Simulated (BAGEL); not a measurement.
**singlet SiN2H4F+: a chain of runs**

We compute a single-point energy (singlet SiN2H4F+, HF/def2-SVP), then the energy (doublet SiN2H4F, NEVPT2(3,3)/def2-SVP), then a single-point energy (doublet SiN2H4F, CASPT2(3,3)/def2-SVP) of FH4N2Si. 

The calculation is run with BAGEL 1.2.2.

### Step 1. The system as given

SiN2H4F+: 8 atoms, total charge +1, spin state singlet. SMILES of the parent species: `N[Si](N)F`. One bond was lengthened or shortened from a relaxed shape. That shape belongs to the parent species and isn't relaxed for this state.

Bond lengths: N1–Si2 1.712 Å, Si2–N3 1.701 Å, Si2–F4 1.611 Å, N1–H5 1.008 Å, N1–H6 1.159 Å, N3–H7 1.005 Å, N3–H8 1.009 Å. Angles: N1–Si2–N3 106.6°, N1–Si2–F4 103.4°, N3–Si2–F4 115.9°, Si2–N1–H5 119.3°, Si2–N1–H6 119.1°, Si2–N3–H7 121.7°, Si2–N3–H8 121.3°, H5–N1–H6 111.5°, H7–N3–H8 112.7°.

### Step 2. A single-point energy at HF/def2-SVP (density fitting with svp-jkfit) (run 1)

File job.json:

```json
{ "bagel" : [

{
  "title" : "molecule",
  "basis" : "svp",
  "df_basis" : "svp-jkfit",
  "angstrom" : "true",
  "geometry" : [
    { "atom" : "N", "xyz" : [   -0.822566,    0.924508,   -0.466427 ] },
    { "atom" : "Si", "xyz" : [    0.509534,   -0.127692,   -0.687827 ] },
    { "atom" : "N", "xyz" : [    0.772634,   -0.900292,    0.804173 ] },
    { "atom" : "F", "xyz" : [    0.037634,   -1.078192,   -1.900527 ] },
    { "atom" : "H", "xyz" : [   -1.339366,    1.241908,   -1.271527 ] },
    { "atom" : "H", "xyz" : [   -0.763800,    1.744700,    0.350200 ] },
    { "atom" : "H", "xyz" : [    1.640934,   -1.361792,    1.013973 ] },
    { "atom" : "H", "xyz" : [    0.003434,   -1.249292,    1.356673 ] }
  ]
},
{ "title" : "hf", "charge" : 1 },
{ "title" : "print", "file" : "orbitals.molden", "orbitals" : "true" }

]}
```

On the command line:

```sh
$ BAGEL_NUM_THREADS=1 BAGEL job.json > job.out
```

The log of the run:

```text
* using 1 threads per process

  ===============================================================
  ===============================================================

  *** Geometry ***

  { "atom" : "N", "xyz" : [     -1.554424,      1.747067,     -0.881419 ] },
  { "atom" : "Si", "xyz" : [      0.962880,     -0.241303,     -1.299805 ] },
  { "atom" : "N", "xyz" : [      1.460067,     -1.701305,      1.519667 ] },
  { "atom" : "F", "xyz" : [      0.071118,     -2.037488,     -3.591476 ] },
  { "atom" : "H", "xyz" : [     -2.531035,      2.346866,     -2.402838 ] },
  { "atom" : "H", "xyz" : [     -1.443373,      3.297005,      0.661782 ] },
  { "atom" : "H", "xyz" : [      3.100916,     -2.573414,      1.916131 ] },
  { "atom" : "H", "xyz" : [      0.006489,     -2.360820,      2.563740 ] },

  Number of auxiliary basis functions:      431

  Since a DF basis is specified, we compute 2- and 3-index integrals:
    o Being stored without compression. Storage requirement is 0.022 GB

  Number of basis functions:       80
  Number of electrons      :       41

    * METHOD: MOLECULE                             0.28

  *** RHF ***

  === Nuclear Repulsion ===
   174.3422578585

      * DIIS with orbital gradients will be used.

  === RHF iteration (svp) ===
      0       -498.84608631          0.02334049           0.07
      1       -499.02292704          0.01545718           0.07
      2       -499.11878392          0.00142463           0.07
      3       -499.12009069          0.00063373           0.07
      4       -499.12028403          0.00014324           0.07
      5       -499.12030991          0.00006155           0.07
      6       -499.12031614          0.00002362           0.07
      7       -499.12031718          0.00001153           0.07
      8       -499.12031735          0.00000311           0.07
      9       -499.12031737          0.00000125           0.07
     10       -499.12031737          0.00000061           0.07
     11       -499.12031737          0.00000027           0.07
     12       -499.12031737          0.00000013           0.07
     13       -499.12031737          0.00000006           0.07
     14       -499.12031737          0.00000003           0.07
     15       -499.12031737          0.00000001           0.07
     16       -499.12031737          0.00000001           0.07
    * SCF iteration converged.

    * Permanent dipole moment:
           (   -0.877217,    -1.201839,    -0.639045) a.u.

    * METHOD: HF                                   1.33

    * METHOD: PRINT                                0.03

  ===============================================================
```

Run time: 1.8 s. Hardware: 1 thread of Arm Neoverse N1, shared host; peak memory 0.14 GiB.

### Step 3. Doublet neutral SiN2H4F: a single-point energy at NEVPT2(3,3)/def2-SVP (density fitting with svp-jkfit) (run 2)

job.json, as its differences from that of step 2:

```diff
@@ -6,3 +6,3 @@
   "df_basis" : "svp-jkfit",
-  "angstrom" : "true",
+  "angstrom" : true,
   "geometry" : [
@@ -19,3 +19,15 @@
 { "title" : "hf", "charge" : 1 },
-{ "title" : "print", "file" : "orbitals.molden", "orbitals" : "true" }
+{ "title" : "casscf", "nstate" : 1, "nact" : 3, "nclosed" : 19, "nspin" : 1, "active" : [17, 21, 22], "maxiter" : 200, "natocc" : true },
+{
+  "title" : "nevpt2",
+  "nstate" : 1,
+  "nact" : 3,
+  "nclosed" : 19,
+  "nspin" : 1,
+  "active" : [17, 21, 22],
+  "maxiter" : 200,
+  "natocc" : true,
+  "ncore" : 8
+},
+{ "title" : "print", "file" : "orbitals.molden", "orbitals" : true }
```

On the command line:

```sh
$ BAGEL_NUM_THREADS=1 BAGEL job.json > job.out
```

The log of the run:

```text
* using 1 threads per process

  ===============================================================
  ===============================================================

  *** Geometry ***

  { "atom" : "N", "xyz" : [     -1.554424,      1.747067,     -0.881419 ] },
  { "atom" : "Si", "xyz" : [      0.962880,     -0.241303,     -1.299805 ] },
  { "atom" : "N", "xyz" : [      1.460067,     -1.701305,      1.519667 ] },
  { "atom" : "F", "xyz" : [      0.071118,     -2.037488,     -3.591476 ] },
  { "atom" : "H", "xyz" : [     -2.531035,      2.346866,     -2.402838 ] },
  { "atom" : "H", "xyz" : [     -1.443373,      3.297005,      0.661782 ] },
  { "atom" : "H", "xyz" : [      3.100916,     -2.573414,      1.916131 ] },
  { "atom" : "H", "xyz" : [      0.006489,     -2.360820,      2.563740 ] },

  Number of auxiliary basis functions:      431

  Since a DF basis is specified, we compute 2- and 3-index integrals:
    o Being stored without compression. Storage requirement is 0.022 GB

  Number of basis functions:       80
  Number of electrons      :       41

    * METHOD: MOLECULE                             0.28

  *** RHF ***

  === Nuclear Repulsion ===
   174.3422578585

      * DIIS with orbital gradients will be used.

  === RHF iteration (svp) ===
      0       -498.84608631          0.02334049           0.07
      1       -499.02292704          0.01545718           0.07
      2       -499.11878392          0.00142463           0.07
      3       -499.12009069          0.00063373           0.07
      4       -499.12028403          0.00014324           0.07
      5       -499.12030991          0.00006155           0.07
      6       -499.12031614          0.00002362           0.07
      7       -499.12031718          0.00001153           0.07
      8       -499.12031735          0.00000311           0.07
      9       -499.12031737          0.00000125           0.07
     10       -499.12031737          0.00000061           0.07
     11       -499.12031737          0.00000027           0.07
     12       -499.12031737          0.00000013           0.07
     13       -499.12031737          0.00000006           0.07
     14       -499.12031737          0.00000003           0.07
     15       -499.12031737          0.00000001           0.07
     16       -499.12031737          0.00000001           0.07
    * SCF iteration converged.

    * Permanent dipole moment:
           (   -0.877217,    -1.201839,    -0.639045) a.u.

    * METHOD: HF                                   1.33

  ---------------------------
      CASSCF calculation
  ---------------------------

    ==== Active orbitals : =====
         Orbital 17
         Orbital 21
         Orbital 22
    ============================

    * nstate   :      1
    * nclosed  :     19
    * nact     :      3
    * nvirt    :     58
  === CASSCF iteration (svp) ===

    * Using the second-order algorithm

      0  0      -499.37023872     1.48e-02      0.03

      1  0      -499.40550585     9.01e-04      0.44

      2  0      -499.40963195     6.44e-04      0.38

      3  0      -499.42482746     8.78e-04      0.35

      4  0      -499.42722237     2.37e-04      0.46

      5  0      -499.42731417     7.62e-05      0.42

      6  0      -499.42731702     2.41e-05      0.46

      7  0      -499.42731715     7.41e-06      0.47

      8  0      -499.42731716     2.23e-06      0.46

      9  0      -499.42731716     6.61e-07      0.46

     10  0      -499.42731716     1.95e-07      0.43

     11  0      -499.42731716     5.72e-08      0.42

     12  0      -499.42731716     1.68e-08      0.37

     13  0      -499.42731716     4.91e-09      0.37

    * Second-order optimization converged. *

     guess   0:   closed 1..                  open .1.

  === FCI iteration ===

      0  0      -499.40492267     6.20e-02      0.00
      1  0      -499.42728942     1.70e-03      0.00
      2  0      -499.42731701     1.16e-04      0.00
      3  0      -499.42731716     1.19e-05      0.00
      4  0      -499.42731716     2.47e-07      0.00
      5  0      -499.42731716     3.53e-09      0.00
      6  0 *    -499.42731716     1.97e-11      0.00

     * ci vector, state   0, <S^2> = 0.7500
       2a.     0.9928212312
       .a2     0.1194971250

    * METHOD: CASSCF                               5.68

    * freezing 8 orbitals

  === DF-NEVPT2 calculation ===

    * 3-index integral transformation done
    * assembly done

      NEVPT2 correlation energy:   -0.5831994592      0.25

          (+0)     -0.4823121165
          (+0)'    -0.0267519480
          (+1)     -0.0177078653
          (+1)'    -0.0007436064
          (+2)     -0.0003557943
          (-1)     -0.0465230704
          (-1)'    -0.0007765043
          (-2)     -0.0080285539

      NEVPT2 total energy:       -500.0105166162

    * METHOD: NEVPT2                               0.40

    * METHOD: PRINT                                0.02

  ===============================================================
```

Wall time 8.1 s (1 thread of Arm Neoverse N1, shared host); peak memory 0.14 GiB.

### Step 4. Doublet neutral SiN2H4F: the energy at CASPT2(3,3)/def2-SVP (density fitting with svp-jkfit) (run 3)

File caspt2.json:

```json
{ "bagel": [

{
  "title": "molecule",
  "basis": "svp",
  "df_basis": "svp-jkfit",
  "angstrom": "true",
  "geometry": [
    { "atom": "N", "xyz": [      -0.822566,       0.924508,      -0.466427 ] },
    { "atom": "Si", "xyz": [       0.509534,      -0.127692,      -0.687827 ] },
    { "atom": "N", "xyz": [       0.772634,      -0.900292,       0.804173 ] },
    { "atom": "F", "xyz": [       0.037634,      -1.078192,      -1.900527 ] },
    { "atom": "H", "xyz": [      -1.339366,       1.241908,      -1.271527 ] },
    { "atom": "H", "xyz": [      -0.763800,       1.744700,       0.350200 ] },
    { "atom": "H", "xyz": [       1.640934,      -1.361792,       1.013973 ] },
    { "atom": "H", "xyz": [       0.003434,      -1.249292,       1.356673 ] }
  ]
},

{ "title": "hf", "charge": 1 },

{ "title": "casscf", "nstate": 1, "nact": 3, "nclosed": 19, "nspin": 1, "active": [17, 21, 22], "maxiter": 200, "natocc": "true" },

{ "title": "print", "file": "orbitals.molden", "orbitals": "true" },

{ "title": "smith", "method": "caspt2", "ms": "true", "xms": "true", "sssr": "true", "shift": 0.2, "shift_imag": "true", "ncore": 8 }

]}
```

On the command line:

```sh
$ BAGEL_NUM_THREADS=1 BAGEL caspt2.json > caspt2.out
```

The log of the run:

```text
* using 1 threads per process

  ===============================================================
  ===============================================================

  *** Geometry ***

  { "atom" : "N", "xyz" : [     -1.554424,      1.747067,     -0.881419 ] },
  { "atom" : "Si", "xyz" : [      0.962880,     -0.241303,     -1.299805 ] },
  { "atom" : "N", "xyz" : [      1.460067,     -1.701305,      1.519667 ] },
  { "atom" : "F", "xyz" : [      0.071118,     -2.037488,     -3.591476 ] },
  { "atom" : "H", "xyz" : [     -2.531035,      2.346866,     -2.402838 ] },
  { "atom" : "H", "xyz" : [     -1.443373,      3.297005,      0.661782 ] },
  { "atom" : "H", "xyz" : [      3.100916,     -2.573414,      1.916131 ] },
  { "atom" : "H", "xyz" : [      0.006489,     -2.360820,      2.563740 ] },

  Number of auxiliary basis functions:      431

  Since a DF basis is specified, we compute 2- and 3-index integrals:
    o Being stored without compression. Storage requirement is 0.022 GB

  Number of basis functions:       80
  Number of electrons      :       41

    * METHOD: MOLECULE                             0.29

  *** RHF ***

  === Nuclear Repulsion ===
   174.3422578585

      * DIIS with orbital gradients will be used.

  === RHF iteration (svp) ===
      0       -498.84608631          0.02334049           0.07
      1       -499.02292704          0.01545718           0.07
      2       -499.11878392          0.00142463           0.07
      3       -499.12009069          0.00063373           0.07
      4       -499.12028403          0.00014324           0.07
      5       -499.12030991          0.00006155           0.07
      6       -499.12031614          0.00002362           0.07
      7       -499.12031718          0.00001153           0.07
      8       -499.12031735          0.00000311           0.07
      9       -499.12031737          0.00000125           0.07
     10       -499.12031737          0.00000061           0.07
     11       -499.12031737          0.00000027           0.07
     12       -499.12031737          0.00000013           0.07
     13       -499.12031737          0.00000006           0.07
     14       -499.12031737          0.00000003           0.07
     15       -499.12031737          0.00000001           0.07
     16       -499.12031737          0.00000001           0.07
    * SCF iteration converged.

    * Permanent dipole moment:
           (   -0.877217,    -1.201839,    -0.639045) a.u.

    * METHOD: HF                                   1.34

  ---------------------------
      CASSCF calculation
  ---------------------------

    ==== Active orbitals : =====
         Orbital 17
         Orbital 21
         Orbital 22
    ============================

    * nstate   :      1
    * nclosed  :     19
    * nact     :      3
    * nvirt    :     58
  === CASSCF iteration (svp) ===

    * Using the second-order algorithm

      0  0      -499.37023872     1.48e-02      0.03

      1  0      -499.40550585     9.01e-04      0.44

      2  0      -499.40963195     6.44e-04      0.38

      3  0      -499.42482746     8.78e-04      0.35

      4  0      -499.42722237     2.37e-04      0.46

      5  0      -499.42731417     7.62e-05      0.42

      6  0      -499.42731702     2.41e-05      0.46

      7  0      -499.42731715     7.41e-06      0.47

      8  0      -499.42731716     2.23e-06      0.46

      9  0      -499.42731716     6.61e-07      0.47

     10  0      -499.42731716     1.95e-07      0.43

     11  0      -499.42731716     5.72e-08      0.42

     12  0      -499.42731716     1.68e-08      0.36

     13  0      -499.42731716     4.91e-09      0.35

    * Second-order optimization converged. *

     guess   0:   closed 1..                  open .1.

  === FCI iteration ===

      0  0      -499.40492267     6.20e-02      0.00
      1  0      -499.42728942     1.70e-03      0.00
      2  0      -499.42731701     1.16e-04      0.00
      3  0      -499.42731716     1.19e-05      0.00
      4  0      -499.42731716     2.47e-07      0.00
      5  0      -499.42731716     3.53e-09      0.00
      6  0 *    -499.42731716     1.97e-11      0.00

     * ci vector, state   0, <S^2> = 0.7500
       2a.     0.9928212312
       .a2     0.1194971250

    * METHOD: CASSCF                               5.66

    * METHOD: PRINT                                0.02

  === SMITH program ===

    * freezing 8 orbitals

    * Approximate memory requirement for SMITH calulation per MPI process:
      o Storage requirement for T-amplitude, lambda, and residual is 0.02 GB
      o Storage requirement for MO integrals is 0.01 GB
    * Calculating and saving rdm4f

    * Zeroth order energy : state  0       -1.3831402713

    * CASPT2 iteration is performed using orthogonal basis

      -------------------------------------------  CASPT2 iteration  ---------------------------------------------------
       #      aibj      arbs      arbi      airj      risj      airs      arst      rist         Etot      error   time
      ------------------------------------------------------------------------------------------------------------------

       0  -0.48194  -0.00953  -0.04875  -0.01949  -0.00049  -0.02385  -0.00077  -0.00069   -0.5855078  0.0019485   0.14
       1  -0.48213  -0.00960  -0.04892  -0.01961  -0.00053  -0.02443  -0.00080  -0.00074   -0.5867642  0.0003450   0.12
       2  -0.48216  -0.00960  -0.04889  -0.01962  -0.00053  -0.02447  -0.00080  -0.00074   -0.5868160  0.0000767   0.12
       3  -0.48216  -0.00960  -0.04889  -0.01962  -0.00054  -0.02447  -0.00080  -0.00074   -0.5868181  0.0000178   0.13
       4  -0.48216  -0.00960  -0.04890  -0.01962  -0.00054  -0.02447  -0.00080  -0.00074   -0.5868182  0.0000040   0.13
       5  -0.48216  -0.00960  -0.04890  -0.01962  -0.00054  -0.02447  -0.00080  -0.00074   -0.5868182  0.0000009   0.13

      ------------------------------------------------------------------------------------------------------------------

    * CASPT2 energy : state  0     -500.0163759312
        w/o shift correction       -500.0141353933
        reference weight              0.8584443978

    * METHOD: SMITH                                1.08

  ===============================================================
```

Wall time 8.7 s (1 thread of Arm Neoverse N1, shared host); peak memory 0.18 GiB.

### Step 5. What came out

| quantity | value |
| --- | --- |
| run 1, HF/def2-SVP: total energy | -499.12032 Eh |
| run 1, HF/def2-SVP: HOMO energy | -17.55 eV |
| run 1, HF/def2-SVP: LUMO energy | -6.78 eV |
| run 1, HF/def2-SVP: HOMO–LUMO gap | 10.77 eV |
| doublet neutral SiN2H4F, run 2: total energy | -500.01052 Eh |
| doublet neutral SiN2H4F, run 3: total energy | -500.01638 Eh |
